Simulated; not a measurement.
# EuMo: what a guessed cell relaxes into, part 2 of 2

Aim: relax a trial structure of EuMo and see where it ends.

DFT PBE, scalar-relativistic, plane waves, PAW.

## Step 4: Final relaxation

The end of the coarse run is made exact in the group found at a tolerance of 0.06 Å and reduced to its primitive cell.

The input, input.yaml:

```yaml
crystal:
  lattice:
    - [3.5252543667, 0.0, 0.0]
    - [0.0, 3.5252543667, 0.0]
    - [0.0, 0.0, 3.5252543667]
  atoms:
    - { symbol: Eu, position: [0.5, 0.5, 0.5], spin: 7.06 }
    - { symbol: Mo, position: [0.0, 0.0, 0.0], spin: -1.03 }
basis:
  ecutwfc: 420
kpoints:
  mp_grid: { grid: [16, 16, 16] }
hamiltonian:
  xc: pbe
scf:
  occupations: { method: gaussian, width: 0.1 }
output:
  forces: true
  stress: true
  eigenvalues: true
  populations: true
magnetization:
  spin_polarized: true
relax:
  adjacent_minimum: "off"
  f_tol: 0.01
  max_steps: 80
  cell: { stress_tol: 0.05 }
```

On the command line:

```sh
$ dft run input.yaml --threads 1 --pin off --max-ram 2048MiB --backend cpu --events-out ev --progress --plain --runs-dir out
```

Log:

```text
Warning: where an SCF of this run starts from atoms to list the orders of its open shells, Eu (site 0, from 0) starts with 6.32 μB on its 4f shell and 0.68 μB on its 5d shell, in the place of the 7.06 μB that the deck gives it: its open shells can hold no more by Hund's first rule. To start from spheres of the given moment, type scf.initial_density.shell_occupations: []
Warning: RAYON_NUM_THREADS=1 ignored (pool sized by the plan → 1); use --threads N
Eu: projections on atomic orbitals take those of the free atom [Kr 4d10] 4f7 5s2 5p6 5d0 6s2, of charge +0.00 (hamiltonian.pseudopotentials.projection_atoms); the dataset's partial waves leave at most 1.0e-3 of an orbital's norm unspanned inside its sphere
Engine: dft, aarch64-unknown-linux-gnu
Pseudopotentials: kind: paw
Pseudopotential: Eu, paw, valence charge 17, recommended cutoff 420 eV (normal), Eu.paw
Pseudopotential: Mo, paw, valence charge 14, recommended cutoff 420 eV (normal), Mo.paw
Functional definition: PBE
  parameter kappa = 0.804
  parameter beta = 0.06672455060314922
  exchange = pbe_x(kappa = kappa, mu = beta*pi^2/3)
  correlation = pbe_c(beta = beta)
Crystal: 2 atoms, lattice volume = 43.810 Å³
Basis set: ecut = 420 eV, 847 PW (Γ), exchange–correlation on 48×48×48 points (8 copies of the dense FFT grid, shifted against one another)
Bands: 24, of which v1, the nominal top of the filled ones, is band 16 counted from 1 (15 counted from 0)
Symmetry: 48 space group operations
Space group: Pm-3m (ITA 221), of the structure as read, at distance tolerance 3.5e-5 Å
Magnetic group: BNS 221.92 (UNI 1594), of the structure as read, at distance tolerance 3.5e-5 Å
k-points: 165 of 4096
Non-local potential: Eu, projectors of the file, l = 0: 3, l = 1: 2, l = 2: 2, l = 3: 3
Non-local potential: Mo, projectors of the file, l = 0: 3, l = 1: 2, l = 2: 2, l = 3: 1
PAW form: soft (Blöchl's): semilocal exchange-correlation on the pseudo side does not see the compensation charge
PAW one-centre angular grid: Eu, 590 points (default); XC on 64 Gauss nodes
PAW one-centre angular grid: Mo, 590 points (default); XC on 64 Gauss nodes
Initial density: superposition of atomic densities (chi_scale 0.1, normalization cell)
Starting moments: Σ|m| = 8.09 μB on 2 of 2 sites
Initial wavefunctions: pseudopotential atomic-orbital guess
Functional: x = pbe(κ = 0.804, μ = 0.2195149727645171), c = pbe(β = 0.06672455060314922)
SCF iter   1: F=—  HF=-13720.904083 eV  |F-HF|=—  |Δ(HF+E_count)|=         —  Δρ=4.27e-2 (↑3.35e-2 ↓4.27e-2)  dr2=3.74e0  dr2_m=1.04e-1  M=5.878 μB ∫|m|=7.308 μB  β_m=0.30  ethr=3.10e-3  ⟨swp⟩=5.4  Hψ=31051  notcnv=0
Mixer restart at iter 1: flushing history
preconditioner: auto → Kerker (q_TF=auto, 2.575 Å⁻¹)  [metal: Δε(μ)=0.003 eV  Ē_g=9.350 eV  σ=0.100 eV  W_gap=0.02  n_scr=18 (ndim 8)  ℏωp=25.7 eV  f_vac=0.000  D(μ)=4.90/eV (n_scr^D=80)]
spin=Collinear: Kerker preconditioning applied to the charge; magnetization (m = ρ↑ − ρ↓) channel mixes plain (no charge-response kernel on spin).
SCF iter   2: F=—  HF=-13720.604688 eV  |F-HF|=—  |Δ(HF+E_count)|=   2.99e-1  Δρ=2.77e-2 (↑2.20e-2 ↓2.77e-2)  dr2=1.50e0  dr2_m=5.18e-2  M=5.849 μB ∫|m|=7.289 μB  β_m=0.55  ethr=3.10e-3  ⟨swp⟩=2.4  Hψ=14019  notcnv=0  defer=342
SCF iter   3: F=—  HF=-13720.317549 eV  |F-HF|=—  |Δ(HF+E_count)|=   2.87e-1  Δρ=6.95e-3 (↑6.95e-3 ↓5.66e-3)  dr2=1.81e-2  dr2_m=6.60e-3  M=5.794 μB ∫|m|=7.272 μB  β_m=0.72  ethr=3.10e-3  ⟨swp⟩=2.5  Hψ=15221  notcnv=0  defer=340
SCF iter   4: F=—  HF=-13720.404845 eV  |F-HF|=—  |Δ(HF+E_count)|=         —  Δρ=4.21e-3 (↑2.02e-3 ↓4.21e-3)  dr2=8.71e-3  dr2_m=2.89e-3  M=5.683 μB ∫|m|=7.338 μB  β_m=0.72  ethr=5.84e-5  ⟨swp⟩=2.2  Hψ=17637  notcnv=0  defer=292
Mixer restart at iter 4: flushing history
SCF iter   5: F=—  HF=-13720.419666 eV  |F-HF|=—  |Δ(HF+E_count)|=   1.48e-2  Δρ=4.30e-3 (↑4.30e-3 ↓2.73e-3)  dr2=5.30e-3  dr2_m=3.48e-3  M=5.641 μB ∫|m|=7.401 μB  β_m=0.68  ethr=2.81e-5  ⟨swp⟩=2.5  Hψ=15194  notcnv=0  defer=292
SCF iter   6: F=—  HF=-13720.423731 eV  |F-HF|=—  |Δ(HF+E_count)|=   4.06e-3  Δρ=2.48e-3 (↑1.80e-3 ↓2.48e-3)  dr2=1.11e-3  dr2_m=1.66e-3  M=5.600 μB ∫|m|=7.427 μB  β_m=0.40  ethr=1.71e-5  ⟨swp⟩=2.1  Hψ=14782  notcnv=0  defer=292
SCF iter   7: F=—  HF=-13720.426163 eV  |F-HF|=—  |Δ(HF+E_count)|=   2.43e-3  Δρ=1.61e-3 (↑1.61e-3 ↓1.55e-3)  dr2=3.77e-4  dr2_m=8.90e-4  M=5.552 μB ∫|m|=7.479 μB  β_m=0.89  ethr=3.60e-6  ⟨swp⟩=2.6  Hψ=13266  notcnv=0  defer=292
SCF iter   8: F=—  HF=-13720.428091 eV  |F-HF|=—  |Δ(HF+E_count)|=   1.93e-3  Δρ=7.91e-4 (↑7.23e-4 ↓7.91e-4)  dr2=1.28e-4  dr2_m=1.96e-4  M=5.467 μB ∫|m|=7.567 μB  β_m=0.94  ethr=1.22e-6  ⟨swp⟩=2.1  Hψ=14820  notcnv=0  defer=294
SCF iter   9: F=—  HF=-13720.428279 eV  |F-HF|=—  |Δ(HF+E_count)|=   1.87e-4  Δρ=4.83e-4 (↑4.83e-4 ↓1.19e-4)  dr2=7.74e-5  dr2_m=2.49e-5  M=5.401 μB ∫|m|=7.628 μB  β_m=0.97  ethr=4.12e-7  ⟨swp⟩=2.2  Hψ=14947  notcnv=0  defer=295
SCF iter  10: F=—  HF=-13720.437423 eV  |F-HF|=—  |Δ(HF+E_count)|=   9.14e-3  Δρ=2.69e-4 (↑2.69e-4 ↓1.82e-4)  dr2=3.51e-5  dr2_m=1.38e-5  M=5.404 μB ∫|m|=7.621 μB  β_m=0.99  ethr=2.50e-7  ⟨swp⟩=2.0  Hψ=12744  notcnv=0  defer=295
SCF iter  11: F=—  HF=-13720.437437 eV  |F-HF|=—  |Δ(HF+E_count)|=   1.36e-5  Δρ=7.65e-5 (↑4.22e-5 ↓7.65e-5)  dr2=4.29e-6  dr2_m=8.33e-7  M=5.393 μB ∫|m|=7.630 μB  β_m=0.96  ethr=1.13e-7  ⟨swp⟩=2.1  Hψ=12849  notcnv=0  defer=295
SCF iter  12: F=—  HF=-13720.437437 eV  |F-HF|=—  |Δ(HF+E_count)|=   1.35e-7  Δρ=2.64e-5 (↑2.64e-5 ↓6.09e-6)  dr2=2.90e-7  dr2_m=7.93e-8  M=5.395 μB ∫|m|=7.628 μB  β_m=0.98  ethr=1.38e-8  ⟨swp⟩=2.1  Hψ=11572  notcnv=0  defer=295
SCF iter  13: F=—  HF=-13720.437437 eV  |F-HF|=—  |Δ(HF+E_count)|=   1.91e-7  Δρ=6.49e-6 (↑6.49e-6 ↓2.29e-6)  dr2=2.26e-8  dr2_m=4.90e-9  M=5.395 μB ∫|m|=7.628 μB  β_m=0.99  ethr=9.36e-10  ⟨swp⟩=2.0  Hψ=12730  notcnv=0  defer=295
SCF iter  14: F=-13720.437437 eV  HF=-13720.437437 eV  |F-HF|=5.19e-9  |Δ(HF+E_count)|=   1.57e-8  Δρ=2.29e-6 (↑2.29e-6 ↓7.64e-7)  dr2=5.21e-9  dr2_m=4.30e-10  M=5.395 μB ∫|m|=7.628 μB  ethr=7.29e-11  ⟨swp⟩=7.6  Hψ=33199  notcnv=0
SCF 1 converged in 14 iterations: F = -13720.437437 eV  dr2 = 5.21e-9
relax step   1: F+E_penalty+E_count = -13720.43743705 eV  Δ(F+E_penalty+E_count) = +0.000e0 eV  max|allowed force component| = 9.664e-30 eV/Å  Δτ_max = 0.0000 Å  P = +0.238 GPa  Ω = 43.810 Å³  (14 SCF iters, dr2 threshold 1.00e-7 eV, accepted)
Crystal: 2 atoms, lattice volume = 44.041 Å³
Initial density: handed on by an earlier stage of this run
Starting moments: Σ|m| = 8.09 μB on 2 of 2 sites; this step starts from the density that it was given
Initial wavefunctions: those handed on with the density
iter 1 solved again at ethr=7.02e-7 eV; its pass at ethr=3.10e-3 eV (dr2=2.18e-4 eV) is discarded
SCF iter   1: F=—  HF=-13720.437486 eV  |F-HF|=—  |Δ(HF+E_count)|=         —  Δρ=1.18e-3 (↑6.63e-4 ↓1.18e-3)  dr2=2.50e-4  dr2_m=3.24e-4  M=5.367 μB ∫|m|=7.652 μB  β_m=0.65  ethr=7.02e-7  ⟨swp⟩=2.1  Hψ=42210  notcnv=0
preconditioner: auto → Kerker (q_TF=auto, 2.573 Å⁻¹)  [metal: Δε(μ)=0.002 eV  Ē_g=9.123 eV  σ=0.100 eV  W_gap=0.01  n_scr=18 (ndim 8)  ℏωp=25.6 eV  f_vac=0.000  D(μ)=4.52/eV (n_scr^D=56)]
spin=Collinear: Kerker preconditioning applied to the charge; magnetization (m = ρ↑ − ρ↓) channel mixes plain (no charge-response kernel on spin).
SCF iter   2: F=—  HF=-13720.437484 eV  |F-HF|=—  |Δ(HF+E_count)|=   1.92e-6  Δρ=5.65e-4 (↑4.99e-4 ↓5.65e-4)  dr2=4.23e-5  dr2_m=1.10e-4  M=5.361 μB ∫|m|=7.656 μB  β_m=0.65  ethr=7.02e-7  ⟨swp⟩=2.1  Hψ=11832  notcnv=0
SCF iter   3: F=—  HF=-13720.437489 eV  |F-HF|=—  |Δ(HF+E_count)|=   5.30e-6  Δρ=2.29e-4 (↑2.29e-4 ↓1.94e-4)  dr2=1.61e-5  dr2_m=1.35e-5  M=5.357 μB ∫|m|=7.663 μB  β_m=0.60  ethr=1.36e-7  ⟨swp⟩=2.2  Hψ=12033  notcnv=0
SCF iter   4: F=—  HF=-13720.437502 eV  |F-HF|=—  |Δ(HF+E_count)|=   1.26e-5  Δρ=1.33e-4 (↑1.33e-4 ↓7.78e-5)  dr2=3.92e-6  dr2_m=4.17e-6  M=5.354 μB ∫|m|=7.666 μB  β_m=0.80  ethr=5.21e-8  ⟨swp⟩=2.2  Hψ=12135  notcnv=0
SCF iter   5: F=—  HF=-13720.437527 eV  |F-HF|=—  |Δ(HF+E_count)|=   2.50e-5  Δρ=8.50e-5 (↑8.50e-5 ↓3.85e-5)  dr2=4.44e-6  dr2_m=1.21e-6  M=5.349 μB ∫|m|=7.670 μB  β_m=0.90  ethr=1.26e-8  ⟨swp⟩=2.2  Hψ=12949  notcnv=0
SCF iter   6: F=—  HF=-13720.437525 eV  |F-HF|=—  |Δ(HF+E_count)|=   1.45e-6  Δρ=2.59e-5 (↑1.40e-5 ↓2.59e-5)  dr2=5.32e-7  dr2_m=7.65e-8  M=5.345 μB ∫|m|=7.674 μB  β_m=0.89  ethr=1.26e-8  ⟨swp⟩=2.4  Hψ=13359  notcnv=0
SCF iter   7: F=—  HF=-13720.437527 eV  |F-HF|=—  |Δ(HF+E_count)|=   2.29e-6  Δρ=2.25e-5 (↑1.24e-5 ↓2.25e-5)  dr2=4.66e-7  dr2_m=7.31e-8  M=5.344 μB ∫|m|=7.675 μB  β_m=0.95  ethr=1.72e-9  ⟨swp⟩=2.0  Hψ=12048  notcnv=0
SCF iter   8: F=—  HF=-13720.437528 eV  |F-HF|=—  |Δ(HF+E_count)|=   1.12e-6  Δρ=7.74e-6 (↑6.39e-6 ↓7.74e-6)  dr2=1.56e-7  dr2_m=3.09e-9  M=5.343 μB ∫|m|=7.675 μB  β_m=0.97  ethr=1.50e-9  ⟨swp⟩=2.2  Hψ=11806  notcnv=0
SCF iter   9: F=—  HF=-13720.437529 eV  |F-HF|=—  |Δ(HF+E_count)|=   3.66e-7  Δρ=2.89e-6 (↑1.79e-6 ↓2.89e-6)  dr2=2.47e-9  dr2_m=2.04e-9  M=5.343 μB ∫|m|=7.675 μB  β_m=0.99  ethr=5.02e-10  ⟨swp⟩=2.4  Hψ=13086  notcnv=0
SCF iter  10: F=-13720.437529 eV  HF=-13720.437529 eV  |F-HF|=4.34e-9  |Δ(HF+E_count)|=   4.95e-9  Δρ=3.31e-6 (↑3.31e-6 ↓4.05e-7)  dr2=3.98e-9  dr2_m=1.12e-9  M=5.343 μB ∫|m|=7.675 μB  ethr=7.98e-12  ⟨swp⟩=2.1  Hψ=24690  notcnv=0
SCF 2 converged in 10 iterations: F = -13720.437529 eV  dr2 = 3.98e-9
relax step   2: F+E_penalty+E_count = -13720.43752883 eV  Δ(F+E_penalty+E_count) = -9.178e-5 eV  max|allowed force component| = 1.735e-29 eV/Å  Δτ_max = 0.0000 Å  P = -0.016 GPa  Ω = 44.041 Å³  energy of the carried Pulay correction = -6.696e-5 eV  (10 SCF iters, dr2 threshold 1.41e-7 eV, accepted)
Initial wavefunctions: pseudopotential atomic-orbital guess (no wavefunctions were taken with the density)
iter 1 solved again at ethr=9.79e-9 eV; its pass at ethr=3.10e-3 eV (dr2=3.04e-6 eV) is discarded
SCF iter   1: F=—  HF=-13720.437589 eV  |F-HF|=—  |Δ(HF+E_count)|=         —  Δρ=3.68e-5 (↑2.61e-5 ↓3.68e-5)  dr2=4.49e-8  dr2_m=2.37e-8  M=5.343 μB ∫|m|=7.675 μB  β_m=0.65  ethr=9.79e-9  ⟨swp⟩=4.4  Hψ=63280  notcnv=0
preconditioner: auto → Kerker (q_TF=auto, 2.573 Å⁻¹)  [metal: Δε(μ)=0.000 eV  Ē_g=9.123 eV  σ=0.100 eV  W_gap=0.00  n_scr=18 (ndim 8)  ℏωp=25.6 eV  f_vac=0.000  D(μ)=4.49/eV (n_scr^D=56)]
spin=Collinear: Kerker preconditioning applied to the charge; magnetization (m = ρ↑ − ρ↓) channel mixes plain (no charge-response kernel on spin).
SCF iter   2: F=—  HF=-13720.437596 eV  |F-HF|=—  |Δ(HF+E_count)|=   7.42e-6  Δρ=1.32e-5 (↑9.82e-6 ↓1.32e-5)  dr2=9.43e-9  dr2_m=3.51e-9  M=5.343 μB ∫|m|=7.675 μB  β_m=0.65  ethr=1.45e-10  ⟨swp⟩=2.1  Hψ=10761  notcnv=0
SCF iter   3: F=—  HF=-13720.437597 eV  |F-HF|=—  |Δ(HF+E_count)|=   9.89e-7  Δρ=8.74e-7 (↑8.74e-7 ↓4.35e-7)  dr2=1.20e-10  dr2_m=1.34e-10  M=5.343 μB ∫|m|=7.675 μB  β_m=0.55  ethr=3.04e-11  ⟨swp⟩=2.3  Hψ=11810  notcnv=0
SCF iter   4: F=—  HF=-13720.437597 eV  |F-HF|=—  |Δ(HF+E_count)|=   2.10e-8  Δρ=3.24e-7 (↑2.00e-7 ↓3.24e-7)  dr2=6.80e-11  dr2_m=1.13e-11  M=5.343 μB ∫|m|=7.675 μB  β_m=0.73  ethr=1.00e-12  ⟨swp⟩=2.0  Hψ=12083  notcnv=0
SCF iter   5: F=—  HF=-13720.437597 eV  |F-HF|=—  |Δ(HF+E_count)|=  1.38e-10  Δρ=3.24e-7 (↑3.24e-7 ↓1.85e-7)  dr2=3.85e-11  dr2_m=1.40e-11  M=5.343 μB ∫|m|=7.675 μB  β_m=0.86  ethr=1.00e-12  ⟨swp⟩=2.0  Hψ=10964  notcnv=0
SCF iter   6: F=—  HF=-13720.437597 eV  |F-HF|=—  |Δ(HF+E_count)|=  1.20e-10  Δρ=2.00e-7 (↑2.00e-7 ↓8.96e-8)  dr2=2.09e-11  dr2_m=4.90e-12  M=5.343 μB ∫|m|=7.675 μB  β_m=0.93  ethr=1.00e-12  ⟨swp⟩=1.8  Hψ=9295  notcnv=0
SCF iter   7: F=—  HF=-13720.437597 eV  |F-HF|=—  |Δ(HF+E_count)|=  1.46e-11  Δρ=6.47e-8 (↑6.47e-8 ↓3.93e-8)  dr2=2.33e-12  dr2_m=7.25e-13  M=5.343 μB ∫|m|=7.675 μB  β_m=0.97  ethr=1.00e-12  ⟨swp⟩=1.0  Hψ=8011  notcnv=0
SCF iter   8: F=—  HF=-13720.437597 eV  |F-HF|=—  |Δ(HF+E_count)|=  3.64e-12  Δρ=1.30e-8 (↑1.30e-8 ↓5.02e-9)  dr2=1.67e-13  dr2_m=1.29e-14  M=5.343 μB ∫|m|=7.675 μB  β_m=0.98  ethr=1.00e-12  ⟨swp⟩=1.0  Hψ=7920  notcnv=0
SCF iter   9: F=-13720.437597 eV  HF=-13720.437597 eV  |F-HF|=7.28e-12  |Δ(HF+E_count)|=  1.82e-12  Δρ=7.81e-8 (↑7.81e-8 ↓2.74e-8)  dr2=5.73e-12  dr2_m=5.36e-13  M=5.343 μB ∫|m|=7.675 μB  ethr=1.00e-12  ⟨swp⟩=4.3  Hψ=29390  notcnv=0
SCF 3 converged in 9 iterations: F = -13720.437597 eV  dr2 = 5.73e-12
relax step   3: F+E_penalty+E_count = -13720.43759738 eV  Δ(F+E_penalty+E_count) = -6.856e-5 eV  max|allowed force component| = 2.393e-29 eV/Å  Δτ_max = 0.0000 Å  P = -0.017 GPa  Ω = 44.041 Å³  stress off target by 1.68e-2 GPa  SCF on the basis re-selected at this cell (its energy is not comparable with the rows above)  (9 SCF iters)
basis re-selected at this cell: Δ(F+E_penalty+E_count) = -6.856e-5 eV, ΔP = -0.001 GPa vs the last step (what re-selecting the basis moved, of the pressure what is left beyond the Pulay correction that the steps carried, after the strain that the cell walked since its last selection, with what the two solves' SCF thresholds leave and, on support functions, any second-order correction that the steps lacked; it is no measure of the basis error at this ecutwfc). This SCF's stress stands 1.68e-2 GPa from its target on what of the cell is left free (relax.cell.stress_tol is 5.00e-2 GPa) and its largest allowed force component is 2.39e-29 eV/Å (relax.f_tol is 1.00e-2 eV/Å): within both
SCF converged after 9 iterations
Magnetization: 5.3431 μB (18.1715 up, 12.8285 down)
Absolute magnetization: 7.6754 μB (∫|ρ↑−ρ↓|, with the PAW one-centre terms)
Spin contamination: 1.1172 ħ² per cell (⟨S²⟩ above its minimum at these occupations)
Per-site moments (μB) at R_I (Å): [(6.410112202534886, 1.2615591099354952), (-1.0784749725968144, 1.2615591099354952)]
Free energy (F): -13720.437597 eV
Harris-Foulkes:  -13720.437597 eV  (|F-HF|=7.28e-12)
Internal energy: -13720.415171 eV  (E = F + TS)
E sigma→0 (E₀):  -13720.426384 eV
Entropy (-TS):   -0.022426 eV (-11.213 meV/atom)
Fermi energy:    15.950878 eV
--- Per-component energies (eV) ---
  E_band       = -36.147547
  E_kinetic    = 806.517520
  E_local      = -2540.179727  (includes V_loc(G=0)·N_el)
  E_nonlocal   = 594.713476
  E_hartree    = 945.296988
  E_xc         = -366.087934
  E_vxc        = -438.765988  (∫ρ·V_xc dr)
  E_paw        = -9576.899071  (= ΣΔE_a)
  E_vpaw       = -349.026804  (= ΣTr[D̂ρ^β])
  E_aug_tail   = 0.000041  (compensation charges beyond the density's cutoff)
  E_ewald      = -3583.776464
  E_smearing   = -0.022426  (= −TS)
  E_closure    = 0.000000  (closes the sum)
  Σ components = -13720.437597   (vs F -13720.437597, Δ=0.00e0)
--- Forces (eV/Å), atoms counted from 1 ---
  atom   1  Eu     0.00000000    -0.00000000     0.00000000
  atom   2  Mo    -0.00000000     0.00000000    -0.00000000
  max |Σ_I F_I| component: 3.63e-29 eV/Å
--- Stress (GPa, compression-positive) ---
       -0.016815      -0.000000      -0.000000
       -0.000000      -0.016815      -0.000000
       -0.000000      -0.000000      -0.016815
  P = ⅓ Tr σ = -0.0168 GPa (-0.168 kbar)
--- Band table (eV; the first three rows and the last of 330) ---
  k-point 0 ↑: bands = ["-43.8891", "-24.8582", "-17.9314", "-17.9314", "-17.9314", "-3.2873", "-3.2873", "-3.2873", "11.1502", "13.3121", "13.3121", "15.4150", "15.4150", "15.4150", "15.4403", "15.4403", "15.4403", "15.4564", "16.7665", "16.7665", "16.7665", "19.9207", "19.9207", "23.4700"]
  k-point 1 ↑: bands = ["-43.8889", "-24.8571", "-17.9337", "-17.9310", "-17.9310", "-3.3151", "-3.2865", "-3.2865", "11.2309", "13.3412", "13.3768", "15.4101", "15.4101", "15.4206", "15.4348", "15.4380", "15.4380", "15.4423", "16.7721", "16.7721", "16.8038", "19.8209", "19.9587", "22.9765"]
  k-point 2 ↑: bands = ["-43.8884", "-24.8538", "-17.9403", "-17.9299", "-17.9299", "-3.3930", "-3.2842", "-3.2842", "11.4663", "13.4266", "13.5626", "15.3852", "15.3852", "15.4053", "15.4191", "15.4388", "15.4438", "15.4438", "16.7897", "16.7897", "16.9088", "19.5387", "20.0585", "22.1462"]
  k-point 164 ↓: bands = ["-44.5679", "-21.8583", "-18.7621", "-18.7621", "-18.7621", "-1.7726", "-1.7726", "-1.7726", "15.3719", "15.3719", "15.3719", "16.0309", "16.0309", "16.0309", "17.6612", "17.6612", "19.1288", "19.9410", "19.9410", "19.9410", "20.0681", "20.0681", "20.0681", "23.1498"]
--- Relaxed structure (2 steps of the walk, 2 accepted, 1 SCFs on fresh bases) ---
  F+E_penalty+E_count = -13720.43759738 eV   max|allowed force component| = 2.393e-29 eV/Å   (the final SCF, on the basis selected at the relaxed cell)
  cell:  # Å, volume = 44.0412 Å³
    - [3.5314496568236753, -3.109574389375224e-35, 9.62964972193618e-35]
    - [-3.109574389375224e-35, 3.5314496568236753, 0.0]
    - [9.62964972193618e-35, 0.0, 3.5314496568236753]
  atoms:
    - { symbol: Eu, position: [0.49999999999999994, 0.49999999999999994, 0.49999999999999994] }
    - { symbol: Mo, position: [-1.7926245804317032e-35, 1.1381743367820337e-36, 8.536307525865252e-37] }
--- Löwdin populations: 2 sites ---
  site symbol       q [e]    m [muB]
     0     Eu     17.3217     6.6596
     1     Mo     13.6479    -1.3202
  spilling = 0.000982 (of n_electrons = 31.000000)
```

Run time: 82 s. Hardware: 1 thread of Arm Neoverse V1, shared host; peak memory 0.55 GiB.

The steps of the relaxation:

| step | E - E(step 1) (eV/cell) | largest force component (eV/Å) | pressure (GPa) | volume (Å³) |
| --- | --- | --- | --- | --- |
| 1 | 0.0000 | 0.0000 | 0.24 | 43.81 |
| 2 | -0.0001 | 0.0000 | -0.02 | 44.04 |
| 3 | -0.0002 | 0.0000 | -0.02 | 44.04 |

Step 1 is the start. Step 3 repeats the geometry before it on a plane-wave basis chosen anew for that cell, so its energy need not be comparable with the rows above.

|  | before | after | change |
| --- | --- | --- | --- |
| a (Å) | 3.525 | 3.531 | +0.2 % |
| b (Å) | 3.525 | 3.531 | +0.2 % |
| c (Å) | 3.525 | 3.531 | +0.2 % |
| volume (Å³/atom) | 21.90 | 22.02 | +0.5 % |
| shortest distance (Å) | 3.053 | 3.058 | +0.2 % |
| space group (0.01 Å) | Pm-3m | Pm-3m | same |

Forces and stress were held to the start's 48 operations: a distortion of lower symmetry was not tested.

By site:

| atom | moment in the atom's sphere (μB) | Löwdin electrons |
| --- | --- | --- |
| Eu1 | 6.41 | 17.32 |
| Mo2 | -1.08 | 13.65 |

## Step 5: Results

The summary covers parts 1 to 2. Changes of volume or cell count from the first structure of part 1.

| quantity | value |
| --- | --- |
| symmetry at the end (tolerance 0.05 Å) | space group Pm-3m (No. 221) |
| conventional cell | a = 3.531 Å, b = 3.531 Å, c = 3.531 Å, α = 90.00°, β = 90.00°, γ = 90.00° |
| volume | 22.02 Å³/atom |
| energy over the elements | +1.03 eV/atom |
| gap on the mesh | none (metal) |
| total moment | 5.34 μB/cell |

What this shows: The space group Pm-3m (No. 221) is kept, and the volume per atom shrinks by 11.8 % from the first guess. With a positive formation energy it can't be a ground state. No finished test with a distortion of lower symmetry is shown, so the end may be a saddle point. Spin-orbit coupling is left out for Eu. The open f shell has no Hubbard U here, which places its levels poorly. Other magnetic orders were not searched.
